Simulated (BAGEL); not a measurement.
# B2FH3S (SMILES BSBF), step by step

Aim: a series of 8 runs (HF/STO-3G, HF/3-21G, HF/6-31G, HF/6-31G*, HF/6-31G**, HF/6-311G**, HF/6-311++G**, HF/6-311++G(2d,2p)) of B2FH3S. 

Program for the calculation: BAGEL 1.2.2.

## 1. The molecule

The species is B2FH3S (7 atoms), typed as a singlet with charge 0. SMILES: `BSBF`. Geometry: a GFN2-xTB relaxation, a rough one for these elements and not checked as a minimum. The run starts from this shape.

Bond lengths: B1–S2 1.770 Å, S2–B3 1.799 Å, B3–F4 1.311 Å, B1–H5 1.166 Å, B1–H6 1.165 Å, B3–H7 1.171 Å. Angles: B1–S2–B3 103.9°, S2–B3–F4 118.8°, S2–B1–H5 120.3°, S2–B1–H6 117.1°, S2–B3–H7 123.4°, F4–B3–H7 117.8°, H5–B1–H6 122.7°.

## 2. A geometry optimisation at HF/STO-3G (density fitting with qzvpp-jkfit, property bond length) (run 1)

Input file job.json:

```json
{ "bagel": [

{
  "title": "molecule",
  "basis": "sto-3g",
  "df_basis": "qzvpp-jkfit",
  "angstrom": "true",
  "geometry": [
    { "atom": "B", "xyz": [      -0.527780,       1.330000,      -0.099900 ] },
    { "atom": "S", "xyz": [      -0.651230,      -0.112860,       0.918630 ] },
    { "atom": "B", "xyz": [       0.473060,      -1.284810,       0.145320 ] },
    { "atom": "F", "xyz": [       0.605980,      -2.475990,       0.675680 ] },
    { "atom": "H", "xyz": [       0.182190,       1.337130,      -1.024890 ] },
    { "atom": "H", "xyz": [      -1.179470,       2.247580,       0.199620 ] },
    { "atom": "H", "xyz": [       1.097240,      -1.041050,      -0.814460 ] }
  ]
},

{
  "title": "optimize",
  "internal": "false",
  "maxiter": 40,
  "method": [
    {
      "title": "hf",
      "charge": 0
    }
  ]
}

]}
```

The run is started by

```console
$ BAGEL_NUM_THREADS=1 BAGEL job.json > job.out
```

Log:

```text
* using 1 threads per process

  ===============================================================
  ===============================================================

  *** Geometry ***

  { "atom" : "B", "xyz" : [     -0.997360,      2.513336,     -0.188784 ] },
  { "atom" : "S", "xyz" : [     -1.230646,     -0.213274,      1.735959 ] },
  { "atom" : "B", "xyz" : [      0.893954,     -2.427939,      0.274615 ] },
  { "atom" : "F", "xyz" : [      1.145136,     -4.678943,      1.276850 ] },
  { "atom" : "H", "xyz" : [      0.344289,      2.526809,     -1.936761 ] },
  { "atom" : "H", "xyz" : [     -2.228875,      4.247311,      0.377227 ] },
  { "atom" : "H", "xyz" : [      2.073483,     -1.967299,     -1.539106 ] },

  Number of auxiliary basis functions:      409

[... 23 lines left out ...]
    * SCF iteration converged.
[... 1 line left out ...]
    * Permanent dipole moment:
[... 34 lines left out ...]
  === Convergence status ===
[... 1 line left out ...]
                         Maximum     Tolerance   Converged?
[... 4 lines left out ...]
  *** Geometry optimization started ***
     iter         energy               grad rms       time

      1       -541.80671260          0.00578500        2.22
      2       -541.80712225          0.00266766        1.98
      3       -541.80645712          0.00663083        2.21
[... 10 lines of this table left out ...]
     14       -541.80757825          0.00007775        1.94

  *** Geometry ***

  { "atom" : "B", "xyz" : [     -0.986803,      2.462480,     -0.172391 ] },
  { "atom" : "S", "xyz" : [     -1.243749,     -0.217897,      1.755850 ] },
  { "atom" : "B", "xyz" : [      0.886508,     -2.417250,      0.274554 ] },
  { "atom" : "F", "xyz" : [      1.169094,     -4.656129,      1.234682 ] },
  { "atom" : "H", "xyz" : [      0.325615,      2.521912,     -1.922925 ] },
  { "atom" : "H", "xyz" : [     -2.179283,      4.226035,      0.338408 ] },
  { "atom" : "H", "xyz" : [      2.021038,     -1.871662,     -1.534522 ] },

    * METHOD: OPTIMIZE                            27.58

  ===============================================================
```

It took 29 s on 1 thread of Intel Xeon at 2.50GHz (Skylake/Cascade Lake), shared host; peak memory 0.079 GiB.

Steps, from the record of the run:

```
step  energy from the first frame kept (eV)  largest force (eV/Å)
   0                                 0.0000                0.7108
   1                                -0.0111                0.3505
   2                                 0.0070                0.9464
   3                                -0.0189                0.1941
   4                                -0.0198                0.1641
   5                                -0.0213                0.0779
   6                                -0.0217                0.0615
   7                                -0.0208                0.1802
   8                                -0.0227                0.0411
   9                                -0.0227                0.0411
  10                                -0.0234                0.0406
  11                                -0.0235                0.0308
  12                                -0.0235                0.0168
  13                                -0.0236                0.0089
```

After the run. Bond lengths: B1–S2 1.753 Å, S2–B3 1.800 Å, B3–F4 1.298 Å, B1–H5 1.158 Å, B1–H6 1.159 Å, B3–H7 1.166 Å. Angles: B1–S2–B3 102.8°, S2–B3–F4 119.5°, S2–B1–H5 122.3°, S2–B1–H6 118.3°, S2–B3–H7 121.3°, F4–B3–H7 119.2°, H5–B1–H6 119.4°.

## 3. A structure relaxation at HF/3-21G (density fitting with tzvpp-jkfit, property bond length) (run 2)

Input file hf.json:

```json
{ "bagel": [

{
  "title": "molecule",
  "basis": "3-21g",
  "df_basis": "tzvpp-jkfit",
  "angstrom": "true",
  "geometry": [
    { "atom": "B", "xyz": [      -0.527780,       1.330000,      -0.099900 ] },
    { "atom": "S", "xyz": [      -0.651230,      -0.112860,       0.918630 ] },
    { "atom": "B", "xyz": [       0.473060,      -1.284810,       0.145320 ] },
    { "atom": "F", "xyz": [       0.605980,      -2.475990,       0.675680 ] },
    { "atom": "H", "xyz": [       0.182190,       1.337130,      -1.024890 ] },
    { "atom": "H", "xyz": [      -1.179470,       2.247580,       0.199620 ] },
    { "atom": "H", "xyz": [       1.097240,      -1.041050,      -0.814460 ] }
  ]
},

{
  "title": "optimize",
  "opttype": "energy",
  "internal": "false",
  "maxiter": 40,
  "method": [
    {
      "title": "hf"
    }
  ]
}

]}
```

The run is started by

```console
$ BAGEL_NUM_THREADS=1 BAGEL hf.json > hf.out
```

Log:

```text
* using 1 threads per process

  ===============================================================
  ===============================================================

  *** Geometry ***

  { "atom" : "B", "xyz" : [     -0.997360,      2.513336,     -0.188784 ] },
  { "atom" : "S", "xyz" : [     -1.230646,     -0.213274,      1.735959 ] },
  { "atom" : "B", "xyz" : [      0.893954,     -2.427939,      0.274615 ] },
  { "atom" : "F", "xyz" : [      1.145136,     -4.678943,      1.276850 ] },
  { "atom" : "H", "xyz" : [      0.344289,      2.526809,     -1.936761 ] },
  { "atom" : "H", "xyz" : [     -2.228875,      4.247311,      0.377227 ] },
  { "atom" : "H", "xyz" : [      2.073483,     -1.967299,     -1.539106 ] },

  Number of auxiliary basis functions:      409

[... 23 lines left out ...]
    * SCF iteration converged.
[... 1 line left out ...]
    * Permanent dipole moment:
[... 34 lines left out ...]
  === Convergence status ===
[... 1 line left out ...]
                         Maximum     Tolerance   Converged?
[... 4 lines left out ...]
  *** Geometry optimization started ***
     iter         energy               grad rms       time

      1       -545.37597861          0.01164016        2.70
      2       -545.37779184          0.00619877        2.33
      3       -545.37304883          0.02153836        2.59
[... 14 lines of this table left out ...]
     18       -545.37997626          0.00000731        2.34

  *** Geometry ***

  { "atom" : "B", "xyz" : [     -1.024010,      2.641727,     -0.230168 ] },
  { "atom" : "S", "xyz" : [     -1.248631,     -0.194693,      1.748456 ] },
  { "atom" : "B", "xyz" : [      0.924422,     -2.484460,      0.264412 ] },
  { "atom" : "F", "xyz" : [      1.179967,     -4.781402,      1.295243 ] },
  { "atom" : "H", "xyz" : [      0.329819,      2.645950,     -2.003841 ] },
  { "atom" : "H", "xyz" : [     -2.268137,      4.389727,      0.359363 ] },
  { "atom" : "H", "xyz" : [      2.082398,     -1.963379,     -1.561719 ] },

    * METHOD: OPTIMIZE                            44.01

  ===============================================================
```

Wall time 45 s (1 thread of Intel Xeon at 2.50GHz (Skylake/Cascade Lake), shared host); peak memory 0.091 GiB.

Step by step:

```
step  energy from the first frame kept (eV)  largest force (eV/Å)
   0                                 0.0000                1.8233
   1                                -0.0493                0.7844
   2                                 0.0797                3.6262
   3                                -0.0927                0.4207
   4                                -0.0975                0.2280
   5                                -0.0826                0.3884
   6                                -0.1059                0.1372
   7                                -0.1067                0.1103
   8                                -0.1074                0.0672
   9                                -0.1079                0.0356
  10                                -0.1079                0.0236
  11                                -0.1080                0.0287
  12                                -0.1084                0.0854
  13                                -0.1085                0.0627
  14                                -0.1087                0.0245
  15                                -0.1087                0.0193
  16                                -0.1088                0.0141
  17                                -0.1088                0.0008
```

After the run. Bond lengths: B1–S2 1.834 Å, S2–B3 1.846 Å, B3–F4 1.339 Å, B1–H5 1.181 Å, B1–H6 1.177 Å, B3–H7 1.177 Å. Angles: B1–S2–B3 104.7°, S2–B3–F4 119.0°, S2–B1–H5 119.7°, S2–B1–H6 117.1°, S2–B3–H7 121.3°, F4–B3–H7 119.6°, H5–B1–H6 123.3°.

Runs 3 to 7 aren't shown in full; the table further down has their settings and results.

## 4. A structure relaxation at HF/6-311++G(2d,2p) (density fitting with qzvpp-jkfit, property bond length) (run 8)

Input file input.json:

```json
{ "bagel": [

{
  "title": "molecule",
  "basis": "6-311++g_2d_2p_.json",
  "df_basis": "qzvpp-jkfit",
  "angstrom": true,
  "geometry": [
    { "atom": "B", "xyz": [   -0.527780,    1.330000,   -0.099900 ] },
    { "atom": "S", "xyz": [   -0.651230,   -0.112860,    0.918630 ] },
    { "atom": "B", "xyz": [    0.473060,   -1.284810,    0.145320 ] },
    { "atom": "F", "xyz": [    0.605980,   -2.475990,    0.675680 ] },
    { "atom": "H", "xyz": [    0.182190,    1.337130,   -1.024890 ] },
    { "atom": "H", "xyz": [   -1.179470,    2.247580,    0.199620 ] },
    { "atom": "H", "xyz": [    1.097240,   -1.041050,   -0.814460 ] }
  ]
},
{
  "title": "optimize",
  "internal": false,
  "maxiter": 40,
  "method": [
    { "title": "hf" }
  ]
}

]}
```

The basis set 6-311++G(2d,2p) is read from a file made from the Basis Set Exchange's data (not shown).

The run is started by

```console
$ BAGEL_NUM_THREADS=1 BAGEL input.json > input.out
```

Log:

```text
* using 1 threads per process

  ===============================================================
  ===============================================================

  *** Geometry ***

  { "atom" : "B", "xyz" : [     -0.997360,      2.513336,     -0.188784 ] },
  { "atom" : "S", "xyz" : [     -1.230646,     -0.213274,      1.735959 ] },
  { "atom" : "B", "xyz" : [      0.893954,     -2.427939,      0.274615 ] },
  { "atom" : "F", "xyz" : [      1.145136,     -4.678943,      1.276850 ] },
  { "atom" : "H", "xyz" : [      0.344289,      2.526809,     -1.936761 ] },
  { "atom" : "H", "xyz" : [     -2.228875,      4.247311,      0.377227 ] },
  { "atom" : "H", "xyz" : [      2.073483,     -1.967299,     -1.539106 ] },

  Number of auxiliary basis functions:      409

[... 23 lines left out ...]
    * SCF iteration converged.
[... 1 line left out ...]
    * Permanent dipole moment:
[... 34 lines left out ...]
  === Convergence status ===
[... 1 line left out ...]
                         Maximum     Tolerance   Converged?
[... 15 lines left out ...]
  *** Geometry ***

  { "atom" : "B", "xyz" : [     -1.004036,      2.545499,     -0.199151 ] },
  { "atom" : "S", "xyz" : [     -1.250892,     -0.232679,      1.773977 ] },
  { "atom" : "B", "xyz" : [      0.922886,     -2.438261,      0.241779 ] },
  { "atom" : "F", "xyz" : [      1.169329,     -4.674807,      1.243548 ] },
  { "atom" : "H", "xyz" : [      0.349989,      2.573170,     -1.974424 ] },
  { "atom" : "H", "xyz" : [     -2.252350,      4.308404,      0.373518 ] },
  { "atom" : "H", "xyz" : [      2.086172,     -1.910709,     -1.590281 ] },

    * METHOD: OPTIMIZE                            75.07

  ===============================================================
```

It took 76 s on 1 thread of Intel Xeon at 2.50GHz (Skylake/Cascade Lake), shared host; peak memory 0.39 GiB.

Step by step:

```
step  energy from the first frame kept (eV)  largest force (eV/Å)
   0                                 0.0000                1.1692
   1                                -0.0225                0.6962
   2                                -0.0387                0.1336
   3                                -0.0401                0.0788
   4                                -0.0404                0.0581
   5                                -0.0410                0.0355
   6                                -0.0410                0.0198
```

After the run. Bond lengths: B1–S2 1.808 Å, S2–B3 1.828 Å, B3–F4 1.303 Å, B1–H5 1.182 Å, B1–H6 1.183 Å, B3–H7 1.182 Å. Angles: B1–S2–B3 102.6°, S2–B3–F4 117.5°, S2–B1–H5 120.9°, S2–B1–H6 116.9°, S2–B3–H7 122.7°, F4–B3–H7 119.7°, H5–B1–H6 122.2°.

## 5. Overview of the runs

```
run                                                                                     level  integral approximation  energy (Eh)  wall time
  1                        HF/STO-3G (density fitting with qzvpp-jkfit, property bond length)             qzvpp-jkfit  -541.807578       29 s
  2                         HF/3-21G (density fitting with tzvpp-jkfit, property bond length)             tzvpp-jkfit  -545.379976       45 s
  3                         HF/6-31G (density fitting with qzvpp-jkfit, property bond length)             qzvpp-jkfit  -548.067842       63 s
  4   HF/6-31G* (density fitting with qzvpp-jkfit, spherical functions, property bond length)             qzvpp-jkfit  -548.152236       50 s
  5  HF/6-31G** (density fitting with qzvpp-jkfit, spherical functions, property bond length)             qzvpp-jkfit  -548.155816       53 s
  6                      HF/6-311G** (density fitting with qzvpp-jkfit, property bond length)             qzvpp-jkfit  -548.216509       63 s
  7                    HF/6-311++G** (density fitting with qzvpp-jkfit, property bond length)             qzvpp-jkfit  -548.220559       68 s
  8               HF/6-311++G(2d,2p) (density fitting with qzvpp-jkfit, property bond length)             qzvpp-jkfit  -548.232909       76 s
```

## 6. Outcome

```
                                          quantity          value
run 8, HF/6-311++G(2d,2p): total energy at the end  -548.23291 Eh
```

In words: All runs together took 7.4 min, the longest 76 s.
